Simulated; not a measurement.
# BMoW: one candidate of a structure search, part 4 of 4

The task: take a trial cell of BMoW to zero force and stress.

DFT PBE, scalar-relativistic, plane waves, PAW. Earlier steps stand in the parts before.

### Step 6. Changing settings: mp_grid.grid [18, 18, 12]

input.yaml

```yaml
crystal:
  lattice:
    - [4.372238971, 0.0, 0.0]
    - [-2.1861194855, 3.7864700203, 0.0]
    - [0.0, 0.0, 5.3213205693]
  atoms:
    - { symbol: B, position: [0.0, 0.0, 0.511828395] }
    - { symbol: B, position: [0.0, 0.0, 0.838347219] }
    - { symbol: Mo, position: [0.3333333333, 0.6666666667, 0.3183703237] }
    - { symbol: Mo, position: [0.6666666667, 0.3333333333, 0.3183703237] }
    - { symbol: W, position: [0.3333333333, 0.6666666667, 0.8183662193] }
    - { symbol: W, position: [0.6666666667, 0.3333333333, 0.8183662193] }
basis:
  ecutwfc: 420
kpoints:
  mp_grid: { grid: [18, 18, 12] }
hamiltonian:
  xc: pbe
scf:
  occupations: { method: gaussian, width: 0.1 }
output:
  forces: true
  eigenvalues: true
  stress: true
```

On the command line:

```
$ dft run input.yaml --threads 1 --pin off --max-ram 2560MiB --backend cpu --events-out ev --progress --plain --runs-dir out
```

The log of the run, shortened:

```text
Warning: RAYON_NUM_THREADS=1 ignored (pool sized by the plan → 1); use --threads N
[...]
Pseudopotentials: kind: paw
Pseudopotential: B, paw, valence charge 3, recommended cutoff 420 eV (normal), B.paw
Pseudopotential: Mo, paw, valence charge 14, recommended cutoff 420 eV (normal), Mo.paw
Pseudopotential: W, paw, valence charge 14, recommended cutoff 420 eV (normal), W.paw
Functional definition: PBE
[...]
Crystal: 6 atoms, lattice volume = 88.096 Å³
[...]
  atom   3  Mo     0.00000000    -0.00000000    -0.00321968
  atom   4  Mo     0.00000000     0.00000000    -0.00321968
  atom   5  W      0.00000000    -0.00000000    -0.00025598
  atom   6  W     -0.00000000     0.00000000    -0.00025598
[...]
--- Stress (GPa, compression-positive) ---
        0.057980       0.000000       0.000000
        0.000000       0.057980       0.000000
        0.000000       0.000000      -0.187192
  P = ⅓ Tr σ = -0.0237 GPa (-0.237 kbar)
--- Band table (eV; the first three rows and the last of 259) ---
[...]
```

It took 63 s on 1 thread of Intel Xeon Platinum 8259CL at 2.50GHz (Skylake/Cascade Lake), shared host; peak memory 0.88 GiB.

```
    run     ending  energy change  pressure (GPa)  gap (eV)  force (eV/Å)  cycles     time
 step 5  converged              0             0.0      0.00          0.00       -  2.7 min
variant  converged  -0.5 meV/atom             0.0      0.00          0.01       7     63 s
```

Changing the k-point mesh leaves the energy as it was (-0.5 meV/atom).

### Step 7. Outcome

The summary covers parts 1 to 4. Changes of volume or cell count from the first structure of part 1.

| quantity | value |
| --- | --- |
| symmetry at the end (tolerance 0.05 Å) | space group P6mm (No. 183) |
| conventional cell | a = 4.372 Å, b = 4.372 Å, c = 5.321 Å, α = 90.00°, β = 90.00°, γ = 120.00° |
| volume | 14.68 Å³/atom |
| energy over the elements | +1.17 eV/atom |
| gap on the mesh | none (metal) |

**Reading.** The space group P6mm (No. 183) is kept, and the volume per atom shrinks by 12.3 % from the first guess. The formation energy is positive, so the separate elements lie lower. No finished test with a distortion of lower symmetry is shown, so the end may be a saddle point. The runs treat W without spin-orbit coupling. Other magnetic orders were not searched.
